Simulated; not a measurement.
# MoS: a trial structure relaxed

Where does MoS go from the start given, hexagonal BN type (P6_3/mmc, No. 194)?

Computed with an electronic-structure code (DFT PBE, scalar-relativistic, plane waves, PAW, unless a step's input says otherwise).

### Step 1. The structure to begin with

It takes space group P6_3/mmc (No. 194, hexagonal). Conventional cell: a = 3.463 Å, b = 3.463 Å, c = 9.212 Å, α = 90.00°, β = 90.00°, γ = 120.00°. Mo (site symmetry -6m2) has 3 S at 2.00 Å as nearest neighbours. Around S (site symmetry -6m2) lie 3 Mo at 2.00 Å.

Coordinates:

```cif
data_structure
_symmetry_space_group_name_H-M 'P 1'
_symmetry_Int_Tables_number 1
_cell_length_a 3.4628
_cell_length_b 3.4628
_cell_length_c 9.2117
_cell_angle_alpha 90.000
_cell_angle_beta 90.000
_cell_angle_gamma 120.000
_cell_volume 95.66
loop_
_atom_site_label
_atom_site_type_symbol
_atom_site_fract_x
_atom_site_fract_y
_atom_site_fract_z
_atom_site_occupancy
Mo1 Mo 0.33333 0.66667 0.25000 1
Mo2 Mo 0.66667 0.33333 0.75000 1
S1 S 0.33333 0.66667 0.75000 1
S2 S 0.66667 0.33333 0.25000 1
```

### Step 2. Quick check of gap, pressure and forces

Contents of input.yaml:

```yaml
crystal:
  lattice:
    - [3.4627564847, 0.0, 0.0]
    - [-1.7313782424, 2.9988350828, 0.0]
    - [0.0, 0.0, 9.2117371859]
  atoms:
    - { symbol: Mo, position: [0.3333333333, 0.6666666667, 0.25], spin: 1.0 }
    - { symbol: Mo, position: [0.6666666667, 0.3333333333, 0.75], spin: 1.0 }
    - { symbol: S, position: [0.3333333333, 0.6666666667, 0.75] }
    - { symbol: S, position: [0.6666666667, 0.3333333333, 0.25] }
basis:
  ecutwfc: 420
kpoints:
  mp_grid: { grid: [6, 6, 2] }
hamiltonian:
  xc: pbe
scf:
  occupations: { method: gaussian, width: 0.1 }
  lower_state_search: "off"
output:
  forces: true
  stress: true
  eigenvalues: true
  populations: true
magnetization:
  spin_polarized: true
```

On the command line:

```console
$ dft run input.yaml --threads 1 --pin off --max-ram 2560MiB --backend cpu --events-out ev --progress --plain --runs-dir out
```

Output, cut to the lines that bear on the results:

```text
[...]
SCF converged after 17 iterations
Magnetization: -0.0000 μB (20.0000 up, 20.0000 down)
Absolute magnetization: 0.0000 μB (∫|ρ↑−ρ↓|, with the PAW one-centre terms)
Spin contamination: 0.0000 ħ² per cell (⟨S²⟩ above its minimum at these occupations)
Per-site moments (μB) at R_I (Å): [(-1.1607676598081623e-6, 0.8246796477795564), (-1.1607676597824535e-6, 0.8246796477795564), (1.8415648739860348e-7, 0.8246796477795564), (1.841564874524985e-7, 0.8246796477795564)]
Free energy (F): -11708.776422 eV
[...]
E sigma→0 (E₀):  -11708.769943 eV
Entropy (-TS):   -0.012957 eV (-3.239 meV/atom)
Fermi energy:    8.743998 eV
[...]
--- Forces (eV/Å), atoms counted from 1 ---
  atom   1  Mo    -0.00000000    -0.00000000     0.00000000
  atom   2  Mo     0.00000000     0.00000000     0.00000000
  atom   3  S     -0.00000000    -0.00000000     0.00000000
  atom   4  S      0.00000000     0.00000000     0.00000000
[...]
--- Stress (GPa, compression-positive) ---
       66.638226      -0.000000       0.000000
       -0.000000      66.638226       0.000000
        0.000000       0.000000       0.108847
  P = ⅓ Tr σ = 44.4618 GPa (444.618 kbar)
--- Band table (eV; the first three rows and the last of 28) ---
[... band rows left out ...]
[...]
--- Löwdin populations: 4 sites ---
  site symbol       q [e]    m [muB]
     0     Mo     14.2883    -0.0000
     1     Mo     14.2883    -0.0000
     2      S      5.4946     0.0000
     3      S      5.4946     0.0000
  spilling = 0.010856 (of n_electrons = 40.000000)
```

Run time: 8.2 s. Hardware: 1 thread of Arm Neoverse V1, shared host; peak memory 0.36 GiB.

Site by site:

```csv
atom,Löwdin electrons
Mo1,14.29
Mo2,14.29
S3,5.49
S4,5.49
```

The Löwdin counts miss 0.43 of the 40 electrons, which the atomic orbitals do not span, so they are no charges.

The probe gives pressure 44.5 GPa, largest force 0.00 eV/Å, gap on this mesh none (metal). With stress or forces this large, a rough relaxation on a coarse mesh goes ahead of the careful one.

(Part 1 of 3 ends here.)
